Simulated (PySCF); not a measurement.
# C₅H₈Si: core binding energies at several levels of theory, part 3 of 4

PySCF 2.14.0. Atoms count from 0. The steps go on from the part before.

### 7 Core-electron binding energies: HF, X2C

Job settings and geometry (Å):

```
{"job": {"kind": "xps", "xc": "HF"}, "charge": 0, "multiplicity": 1}
C      2.470115    -0.733640     0.788867
C      0.986027    -0.597099     0.816703
C      0.119646    -1.561009     1.203736
C     -1.322291    -1.240956     1.174003
C     -1.679543    -0.004717     0.763413
Si    -0.088013     0.885766     0.355379
H      2.950452    -0.014245     1.473644
H      2.876080    -0.521206    -0.214209
H      2.793487    -1.745717     1.079747
H      0.450855    -2.553635     1.533953
H     -2.047792    -2.002858     1.482240
H     -2.720403     0.319269     0.710860
H      0.044294     1.282474    -1.081646
H      0.180487     2.095608     1.194492
```

Level: delta-SCF UKS HF, pcX-2 on the ionised atom, pcseg-1 elsewhere, spin-free X2C.

The log of the run:

```text
ground state, core basis on atom 0 (C), 159 functions
  cycle   1  E = -483.38813348  |g| = 4.00e-01
  cycle   2  E = -483.45418436  |g| = 1.24e-01
  cycle   3  E = -483.46012888  |g| = 5.87e-02
  cycle   4  E = -483.46119992  |g| = 9.97e-03
  cycle   5  E = -483.46124416  |g| = 3.32e-03
  cycle   6  E = -483.46125071  |g| = 9.81e-04
  cycle   7  E = -483.46125144  |g| = 3.91e-04
  E(ground) = -483.46125144 Eh
hole in C 1s of atom 0
  cycle   1  E = -472.22656703  |g| = 1.49e+00
  cycle   2  E = -472.58618267  |g| = 7.51e-01
  cycle   3  E = -472.77332339  |g| = 1.12e-01
  cycle   4  E = -472.77881967  |g| = 3.33e-02
  cycle   5  E = -472.77957304  |g| = 1.69e-02
  cycle   6  E = -472.78011834  |g| = 9.48e-03
  cycle   7  E = -472.78033702  |g| = 4.17e-03
  cycle   8  E = -472.78038017  |g| = 2.28e-03
  cycle   9  E = -472.78039787  |g| = 2.02e-03
  cycle  10  E = -472.78041065  |g| = 2.05e-03
  cycle  11  E = -472.78039915  |g| = 2.01e-03
  cycle  12  E = -472.78034489  |g| = 1.66e-03
  cycle  13  E = -472.78030890  |g| = 1.30e-03
  cycle  14  E = -472.78030631  |g| = 1.05e-03
  cycle  15  E = -472.78031168  |g| = 8.57e-04
  cycle  16  E = -472.78032129  |g| = 5.05e-04
  cycle  17  E = -472.78032430  |g| = 1.48e-04
  E(ion) = -472.78032430 Eh   <S^2> = 0.7899   hole on atom = 1.000   binding energy = 290.643 eV
ground state, core basis on atom 1 (C), 159 functions
  cycle   1  E = -483.46683587  |g| = 2.93e-02
  cycle   2  E = -483.46694035  |g| = 5.31e-03
  cycle   3  E = -483.46694710  |g| = 2.66e-03
  cycle   4  E = -483.46694888  |g| = 3.99e-04
  E(ground) = -483.46694888 Eh
hole in C 1s of atom 1
  cycle   1  E = -472.23617620  |g| = 1.51e+00
  cycle   2  E = -472.47761345  |g| = 9.98e-01
  cycle   3  E = -472.82199764  |g| = 1.43e-01
  cycle   4  E = -472.83311712  |g| = 4.16e-02
  cycle   5  E = -472.83479441  |g| = 2.39e-02
  cycle   6  E = -472.83631386  |g| = 1.64e-02
  cycle   7  E = -472.83748265  |g| = 1.34e-02
  cycle   8  E = -472.83827854  |g| = 1.20e-02
  cycle   9  E = -472.83945190  |g| = 1.07e-02
  cycle  10  E = -472.84055614  |g| = 9.98e-03
  cycle  11  E = -472.84152477  |g| = 9.12e-03
  cycle  12  E = -472.84313712  |g| = 5.56e-03
  cycle  13  E = -472.84352821  |g| = 1.74e-03
  cycle  14  E = -472.84351600  |g| = 1.50e-03
  cycle  15  E = -472.84353710  |g| = 4.63e-04
  cycle  16  E = -472.84353813  |g| = 1.58e-04
  E(ion) = -472.84353813 Eh   <S^2> = 1.2812   hole on atom = 1.000   binding energy = 289.078 eV
ground state, core basis on atom 2 (C), 159 functions
  cycle   1  E = -483.46511344  |g| = 2.96e-02
  cycle   2  E = -483.46522149  |g| = 1.01e-02
  cycle   3  E = -483.46524239  |g| = 4.60e-03
  cycle   4  E = -483.46524790  |g| = 4.26e-04
  E(ground) = -483.46524790 Eh
hole in C 1s of atom 2
  cycle   1  E = -472.22135153  |g| = 1.50e+00
  cycle   2  E = -472.50014081  |g| = 9.28e-01
  cycle   3  E = -472.79369951  |g| = 1.45e-01
  cycle   4  E = -472.80419094  |g| = 4.69e-02
  cycle   5  E = -472.80586370  |g| = 2.34e-02
  cycle   6  E = -472.80728164  |g| = 1.61e-02
  cycle   7  E = -472.80842041  |g| = 1.26e-02
  cycle   8  E = -472.80927052  |g| = 1.11e-02
  cycle   9  E = -472.81024325  |g| = 9.39e-03
  cycle  10  E = -472.81107834  |g| = 8.95e-03
  cycle  11  E = -472.81148053  |g| = 8.64e-03
  cycle  12  E = -472.81201687  |g| = 8.49e-03
  cycle  13  E = -472.81300091  |g| = 7.62e-03
  cycle  14  E = -472.81353163  |g| = 1.15e-02
  cycle  15  E = -472.81364193  |g| = 6.36e-03
  cycle  16  E = -472.81424046  |g| = 1.78e-03
  cycle  17  E = -472.81425070  |g| = 1.91e-03
  cycle  18  E = -472.81428025  |g| = 2.49e-04
  cycle  19  E = -472.81428061  |g| = 1.21e-04
  E(ion) = -472.81428061 Eh   <S^2> = 1.2797   hole on atom = 1.000   binding energy = 289.828 eV
ground state, core basis on atom 3 (C), 159 functions
  cycle   1  E = -483.46517298  |g| = 2.79e-02
  cycle   2  E = -483.46526929  |g| = 5.14e-03
  cycle   3  E = -483.46527768  |g| = 2.43e-03
  cycle   4  E = -483.46527941  |g| = 5.61e-04
  cycle   5  E = -483.46527973  |g| = 2.01e-04
  E(ground) = -483.46527973 Eh
hole in C 1s of atom 3
  cycle   1  E = -472.21242474  |g| = 1.50e+00
  cycle   2  E = -472.48632508  |g| = 9.30e-01
  cycle   3  E = -472.77988887  |g| = 1.50e-01
  cycle   4  E = -472.79101973  |g| = 4.85e-02
  cycle   5  E = -472.79287209  |g| = 2.54e-02
  cycle   6  E = -472.79468379  |g| = 2.01e-02
  cycle   7  E = -472.79639282  |g| = 1.81e-02
  cycle   8  E = -472.79823158  |g| = 1.73e-02
  cycle   9  E = -472.80058598  |g| = 1.57e-02
  cycle  10  E = -472.80330522  |g| = 1.34e-02
  cycle  11  E = -472.80449805  |g| = 1.21e-02
  cycle  12  E = -472.80604695  |g| = 7.83e-03
  cycle  13  E = -472.80625237  |g| = 7.14e-03
  cycle  14  E = -472.80663628  |g| = 4.09e-03
  cycle  15  E = -472.80668425  |g| = 1.62e-03
  cycle  16  E = -472.80668771  |g| = 1.53e-03
  cycle  17  E = -472.80670314  |g| = 2.23e-04
  E(ion) = -472.80670314 Eh   <S^2> = 1.4052   hole on atom = 1.000   binding energy = 290.035 eV
ground state, core basis on atom 4 (C), 159 functions
  cycle   1  E = -483.46526637  |g| = 2.76e-02
  cycle   2  E = -483.46534536  |g| = 7.34e-03
  cycle   3  E = -483.46535582  |g| = 4.17e-03
  cycle   4  E = -483.46536009  |g| = 3.94e-04
  E(ground) = -483.46536009 Eh
hole in C 1s of atom 4
  cycle   1  E = -472.24582445  |g| = 1.50e+00
  cycle   2  E = -472.53055068  |g| = 9.36e-01
  cycle   3  E = -472.83123704  |g| = 1.28e-01
  cycle   4  E = -472.84040300  |g| = 3.73e-02
  cycle   5  E = -472.84182509  |g| = 2.14e-02
  cycle   6  E = -472.84304758  |g| = 1.24e-02
  cycle   7  E = -472.84364835  |g| = 8.57e-03
  cycle   8  E = -472.84399648  |g| = 7.02e-03
  cycle   9  E = -472.84437047  |g| = 5.59e-03
  cycle  10  E = -472.84464059  |g| = 4.85e-03
  cycle  11  E = -472.84487302  |g| = 4.41e-03
  cycle  12  E = -472.84518751  |g| = 3.50e-03
  cycle  13  E = -472.84548221  |g| = 1.82e-03
  cycle  14  E = -472.84550549  |g| = 7.11e-04
  cycle  15  E = -472.84550741  |g| = 2.74e-04
  E(ion) = -472.84550741 Eh   <S^2> = 1.0222   hole on atom = 1.000   binding energy = 288.981 eV
ground state, core basis on atom 5 (Si), 170 functions
  cycle   1  E = -483.53156568  |g| = 7.33e-02
  cycle   2  E = -483.53179137  |g| = 8.59e-03
  cycle   3  E = -483.53180712  |g| = 3.78e-03
  cycle   4  E = -483.53181114  |g| = 9.33e-04
  cycle   5  E = -483.53181158  |g| = 2.84e-04
  E(ground) = -483.53181158 Eh
hole in Si 1s of atom 5
  cycle   1  E = -414.59812289  |g| = 4.32e+00
  cycle   2  E = -415.53552194  |g| = 1.02e+00
  cycle   3  E = -415.64772407  |g| = 1.11e-01
  cycle   4  E = -415.65212060  |g| = 4.12e-02
  cycle   5  E = -415.65301601  |g| = 8.98e-03
  cycle   6  E = -415.65308166  |g| = 3.71e-03
  cycle   7  E = -415.65310372  |g| = 1.90e-03
  cycle   8  E = -415.65311357  |g| = 1.13e-03
  cycle   9  E = -415.65311788  |g| = 7.10e-04
  cycle  10  E = -415.65312011  |g| = 5.24e-04
  cycle  11  E = -415.65312131  |g| = 4.58e-04
  E(ion) = -415.65312131 Eh   <S^2> = 0.7552   hole on atom = 1.000   binding energy = 1847.073 eV
hole in Si 2p of atom 5
  cycle   1  E = -479.30926957  |g| = 1.21e+00
  cycle   2  E = -479.59142554  |g| = 4.22e-01
  cycle   3  E = -479.63162628  |g| = 5.28e-02
  cycle   4  E = -479.63291609  |g| = 2.66e-02
  cycle   5  E = -479.63333609  |g| = 7.09e-03
  cycle   6  E = -479.63340406  |g| = 3.77e-03
  cycle   7  E = -479.63343467  |g| = 1.86e-03
  cycle   8  E = -479.63344461  |g| = 1.03e-03
  cycle   9  E = -479.63344812  |g| = 6.69e-04
  cycle  10  E = -479.63344996  |g| = 5.45e-04
  cycle  11  E = -479.63345134  |g| = 4.87e-04
  E(ion) = -479.63345134 Eh   <S^2> = 0.7594   hole on atom = 1.002   binding energy = 106.080 eV
  2p3/2 = 105.873 eV   2p1/2 = 106.467 eV
```

Run time: 52 s. Hardware: 1 thread of Arm Neoverse V1, shared host; peak memory 0.67 GiB.

Binding energies by hole, beside the orbital energy of the ground state; the difference holds orbital relaxation and, for a density functional, its self-interaction error:

| hole | stands for | environment | ΔSCF (eV; 2p as the shell's mean) | −ε (eV) | ⟨S²⟩ |
| --- | --- | --- | --- | --- | --- |
| C1s on C0 | C0 | allylic methyl carbon | 290.64 | 305.7 | 0.790 |
| C1s on C1 | C1 | fully substituted alkene carbon | 289.08 (doubtful) | 305.6 | 1.281 |
| C1s on C2 | C2 | alkene CH | 289.83 (doubtful) | 306.0 | 1.280 |
| C1s on C3 | C3 | alkene CH | 290.03 (doubtful) | 306.2 | 1.405 |
| C1s on C4 | C4 | alkene CH | 288.98 (doubtful) | 305.3 | 1.022 |
| Si1s on Si5 | Si5 | silicon bonded to 2 C, 2 H, in a 5-membered ring | 1847.07 | 1875.8 | 0.755 |
| Si2p on Si5 | Si5 | silicon bonded to 2 C, 2 H, in a 5-membered ring | 106.07 | 114.9 | 0.759 |

Doubtful: the ion did not converge, its hole moved, or its ⟨S²⟩ is well above 0.75.

With the spin-orbit splitting: Si5 2p3/2 105.87, 2p1/2 106.47 eV. The table gives each 2p level as the mean over the whole 2p shell (two parts 2p3/2, one part 2p1/2), which differs a little from the single hole in the log.

### 8 Core-electron binding energies: SCAN, X2C

Settings changed since step 7:

```diff
@@ -1,2 +1,2 @@
-{"job": {"kind": "xps", "xc": "HF"}, "charge": 0, "multiplicity": 1}
+{"job": {"kind": "xps", "basis": "pcX-1"}, "charge": 0, "multiplicity": 1}
 C      2.470115    -0.733640     0.788867
```

Method: delta-SCF UKS SCAN, pcX-1 on the ionised atom, pcseg-1 elsewhere, spin-free X2C.

The log of the run:

```text
ground state, core basis on atom 0 (C), 138 functions
  cycle   1  E = -485.19454788  |g| = 4.96e-01
  cycle   2  E = -485.13732874  |g| = 6.58e-01
  cycle   3  E = -485.26400550  |g| = 5.97e-02
  cycle   4  E = -485.26439549  |g| = 4.95e-02
  cycle   5  E = -485.26500566  |g| = 1.47e-02
  cycle   6  E = -485.26507218  |g| = 4.56e-03
  cycle   7  E = -485.26507660  |g| = 8.80e-04
  cycle   8  E = -485.26507686  |g| = 9.41e-04
  cycle   9  E = -485.26507673  |g| = 1.00e-04
  E(ground) = -485.30587483 Eh
hole in C 1s of atom 0
  cycle   1  E = -474.02130280  |g| = 1.50e+00
  cycle   2  E = -473.32863064  |g| = 1.78e+00
  cycle   3  E = -474.43957727  |g| = 5.04e-01
  cycle   4  E = -474.46681051  |g| = 4.36e-01
  cycle   5  E = -474.57926083  |g| = 5.71e-02
  cycle   6  E = -474.57950601  |g| = 4.99e-02
  cycle   7  E = -474.58091694  |g| = 1.41e-02
  cycle   8  E = -474.58102559  |g| = 5.37e-03
  cycle   9  E = -474.58105241  |g| = 2.01e-03
  cycle  10  E = -474.58106480  |g| = 1.74e-03
  cycle  11  E = -474.58107652  |g| = 1.70e-03
  cycle  12  E = -474.58107959  |g| = 1.72e-03
  cycle  13  E = -474.58105724  |g| = 1.57e-03
  cycle  14  E = -474.58102777  |g| = 1.34e-03
  cycle  15  E = -474.58101834  |g| = 1.03e-03
  cycle  16  E = -474.58101248  |g| = 9.43e-04
  cycle  17  E = -474.58101056  |g| = 4.65e-04
  E(ion) = -474.62092692 Eh   <S^2> = 0.7708   hole on atom = 1.000   binding energy = 290.752 eV
ground state, core basis on atom 1 (C), 138 functions
  cycle   1  E = -485.26500111  |g| = 4.77e-02
  cycle   2  E = -485.26407712  |g| = 7.51e-02
  cycle   3  E = -485.26539619  |g| = 2.03e-02
  cycle   4  E = -485.26551313  |g| = 4.84e-03
  cycle   5  E = -485.26551861  |g| = 1.41e-03
  cycle   6  E = -485.26551828  |g| = 5.63e-04
  cycle   7  E = -485.26551886  |g| = 1.74e-04
  E(ground) = -485.30683527 Eh
hole in C 1s of atom 1
  cycle   1  E = -474.02225340  |g| = 1.52e+00
  cycle   2  E = -472.60772255  |g| = 2.17e+00
  cycle   3  E = -474.41809975  |g| = 5.95e-01
  cycle   4  E = -474.47605236  |g| = 4.59e-01
  cycle   5  E = -474.60734408  |g| = 1.58e-01
  cycle   6  E = -474.61887356  |g| = 6.54e-02
  cycle   7  E = -474.62138762  |g| = 1.58e-02
  cycle   8  E = -474.62166502  |g| = 9.28e-03
  cycle   9  E = -474.62179953  |g| = 6.85e-03
  cycle  10  E = -474.62198355  |g| = 6.57e-03
  cycle  11  E = -474.62217174  |g| = 4.58e-03
  cycle  12  E = -474.62229268  |g| = 2.88e-03
  cycle  13  E = -474.62230050  |g| = 1.30e-03
  cycle  14  E = -474.62230363  |g| = 5.67e-04
  cycle  15  E = -474.62230395  |g| = 2.19e-04
  E(ion) = -474.66235180 Eh   <S^2> = 0.8793   hole on atom = 1.000   binding energy = 289.651 eV
ground state, core basis on atom 2 (C), 138 functions
  cycle   1  E = -485.26522433  |g| = 5.55e-02
  cycle   2  E = -485.26165825  |g| = 1.25e-01
  cycle   3  E = -485.26594727  |g| = 1.05e-02
  cycle   4  E = -485.26597308  |g| = 5.44e-03
  cycle   5  E = -485.26598192  |g| = 2.21e-03
  cycle   6  E = -485.26598360  |g| = 6.92e-04
  cycle   7  E = -485.26598436  |g| = 1.23e-04
  E(ground) = -485.30725445 Eh
hole in C 1s of atom 2
  cycle   1  E = -474.01610821  |g| = 1.51e+00
  cycle   2  E = -472.81418015  |g| = 2.07e+00
  cycle   3  E = -474.43846090  |g| = 5.32e-01
  cycle   4  E = -474.48582297  |g| = 4.36e-01
  cycle   5  E = -474.59473467  |g| = 1.18e-01
  cycle   6  E = -474.60104085  |g| = 4.27e-02
  cycle   7  E = -474.60210127  |g| = 1.46e-02
  cycle   8  E = -474.60228381  |g| = 8.39e-03
  cycle   9  E = -474.60239010  |g| = 5.41e-03
  cycle  10  E = -474.60250085  |g| = 4.89e-03
  cycle  11  E = -474.60262033  |g| = 4.17e-03
  cycle  12  E = -474.60276530  |g| = 3.04e-03
  cycle  13  E = -474.60280602  |g| = 2.01e-03
  cycle  14  E = -474.60283084  |g| = 1.18e-03
  cycle  15  E = -474.60283778  |g| = 7.15e-04
  cycle  16  E = -474.60283741  |g| = 6.37e-04
  cycle  17  E = -474.60283795  |g| = 3.71e-04
  E(ion) = -474.64279689 Eh   <S^2> = 0.8660   hole on atom = 1.000   binding energy = 290.195 eV
ground state, core basis on atom 3 (C), 138 functions
  cycle   1  E = -485.26573844  |g| = 4.57e-02
  cycle   2  E = -485.26458788  |g| = 7.92e-02
  cycle   3  E = -485.26613312  |g| = 1.68e-02
  cycle   4  E = -485.26621067  |g| = 6.21e-03
  cycle   5  E = -485.26622134  |g| = 6.92e-04
  cycle   6  E = -485.26622264  |g| = 2.97e-04
  E(ground) = -485.30719531 Eh
hole in C 1s of atom 3
  cycle   1  E = -474.00874828  |g| = 1.51e+00
  cycle   2  E = -472.65155603  |g| = 2.11e+00
  cycle   3  E = -474.40633782  |g| = 5.42e-01
  cycle   4  E = -474.45384045  |g| = 4.66e-01
  cycle   5  E = -474.57744668  |g| = 1.55e-01
  cycle   6  E = -474.58752151  |g| = 8.33e-02
  cycle   7  E = -474.59189971  |g| = 1.74e-02
  cycle   8  E = -474.59230510  |g| = 1.13e-02
  cycle   9  E = -474.59256850  |g| = 9.32e-03
  cycle  10  E = -474.59293449  |g| = 7.85e-03
  cycle  11  E = -474.59329616  |g| = 4.58e-03
  cycle  12  E = -474.59334318  |g| = 2.53e-03
  cycle  13  E = -474.59337186  |g| = 1.39e-03
  cycle  14  E = -474.59337557  |g| = 7.49e-04
  cycle  15  E = -474.59337462  |g| = 5.04e-04
  cycle  16  E = -474.59337564  |g| = 4.25e-04
  E(ion) = -474.63308456 Eh   <S^2> = 0.9328   hole on atom = 1.000   binding energy = 290.457 eV
ground state, core basis on atom 4 (C), 138 functions
  cycle   1  E = -485.26457873  |g| = 5.77e-02
  cycle   2  E = -485.26080995  |g| = 1.29e-01
  cycle   3  E = -485.26536514  |g| = 1.00e-02
  cycle   4  E = -485.26539022  |g| = 6.11e-03
  cycle   5  E = -485.26540104  |g| = 2.58e-03
  cycle   6  E = -485.26539987  |g| = 8.35e-04
  cycle   7  E = -485.26540125  |g| = 1.34e-04
  E(ground) = -485.30655581 Eh
hole in C 1s of atom 4
  cycle   1  E = -474.03473247  |g| = 1.51e+00
  cycle   2  E = -472.80830522  |g| = 2.04e+00
  cycle   3  E = -474.44378235  |g| = 5.65e-01
  cycle   4  E = -474.48821038  |g| = 4.70e-01
  cycle   5  E = -474.62384629  |g| = 1.21e-01
  cycle   6  E = -474.63042086  |g| = 5.15e-02
  cycle   7  E = -474.63189990  |g| = 1.23e-02
  cycle   8  E = -474.63201372  |g| = 5.69e-03
  cycle   9  E = -474.63204979  |g| = 3.16e-03
  cycle  10  E = -474.63207565  |g| = 2.07e-03
  cycle  11  E = -474.63209306  |g| = 1.46e-03
  cycle  12  E = -474.63210101  |g| = 1.20e-03
  cycle  13  E = -474.63210498  |g| = 5.31e-04
  cycle  14  E = -474.63210649  |g| = 1.82e-04
  E(ion) = -474.67265717 Eh   <S^2> = 0.8014   hole on atom = 1.000   binding energy = 289.363 eV
ground state, core basis on atom 5 (Si), 150 functions
  cycle   1  E = -485.36228396  |g| = 1.83e-01
  cycle   2  E = -485.36074056  |g| = 8.54e-02
  cycle   3  E = -485.35741709  |g| = 1.34e-01
  cycle   4  E = -485.36273146  |g| = 1.35e-02
  cycle   5  E = -485.36277144  |g| = 5.77e-03
  cycle   6  E = -485.36277947  |g| = 1.79e-03
  cycle   7  E = -485.36277953  |g| = 2.56e-04
  E(ground) = -485.36195729 Eh
hole in Si 1s of atom 5
  cycle   1  E = -416.44435714  |g| = 4.35e+00
  cycle   2  E = -416.50539197  |g| = 2.13e+00
  cycle   3  E = -416.93139864  |g| = 9.46e-01
  cycle   4  E = -417.30728620  |g| = 5.65e-01
  cycle   5  E = -417.48574418  |g| = 1.91e-01
  cycle   6  E = -417.50520704  |g| = 4.34e-02
  cycle   7  E = -417.50564182  |g| = 3.33e-02
  cycle   8  E = -417.50621018  |g| = 1.34e-02
  cycle   9  E = -417.50631143  |g| = 4.06e-03
  cycle  10  E = -417.50632188  |g| = 9.94e-04
  cycle  11  E = -417.50632300  |g| = 4.16e-04
  E(ion) = -417.51388202 Eh   <S^2> = 0.7523   hole on atom = 1.000   binding energy = 1846.240 eV
hole in Si 2p of atom 5
  cycle   1  E = -481.10092437  |g| = 1.23e+00
  cycle   2  E = -480.89699195  |g| = 1.14e+00
  cycle   3  E = -481.29641877  |g| = 4.54e-01
  cycle   4  E = -481.40282540  |g| = 2.10e-01
  cycle   5  E = -481.42567520  |g| = 5.89e-02
  cycle   6  E = -481.42746114  |g| = 1.85e-02
  cycle   7  E = -481.42763347  |g| = 7.32e-03
  cycle   8  E = -481.42764636  |g| = 5.52e-03
  cycle   9  E = -481.42766552  |g| = 9.23e-04
  cycle  10  E = -481.42766569  |g| = 3.54e-04
  E(ion) = -481.43856633 Eh   <S^2> = 0.7520   hole on atom = 1.002   binding energy = 106.761 eV
  2p3/2 = 106.562 eV   2p1/2 = 107.183 eV
```

It took 58 s on 1 thread of Arm Neoverse V1, shared host; peak memory 0.48 GiB.

The holes in one table. −ε is the ground-state orbital energy:

| hole | stands for | environment | ΔSCF (eV; 2p as the shell's mean) | −ε (eV) | ⟨S²⟩ |
| --- | --- | --- | --- | --- | --- |
| C1s on C0 | C0 | allylic methyl carbon | 290.75 | 273.6 | 0.771 |
| C1s on C1 | C1 | fully substituted alkene carbon | 289.65 (doubtful) | 273.6 | 0.879 |
| C1s on C2 | C2 | alkene CH | 290.19 (doubtful) | 273.7 | 0.866 |
| C1s on C3 | C3 | alkene CH | 290.46 (doubtful) | 274.0 | 0.933 |
| C1s on C4 | C4 | alkene CH | 289.36 | 273.2 | 0.801 |
| Si1s on Si5 | Si5 | silicon bonded to 2 C, 2 H, in a 5-membered ring | 1846.24 | 1793.2 | 0.752 |
| Si2p on Si5 | Si5 | silicon bonded to 2 C, 2 H, in a 5-membered ring | 106.77 | 96.1 | 0.752 |

Doubtful: the ion did not converge, its hole moved, or its ⟨S²⟩ is well above 0.75.

With the spin-orbit splitting: Si5 2p3/2 106.56, 2p1/2 107.18 eV. The table gives each 2p level as the mean over the whole 2p shell (two parts 2p3/2, one part 2p1/2), which differs a little from the single hole in the log.

[end of part 3 of 4]
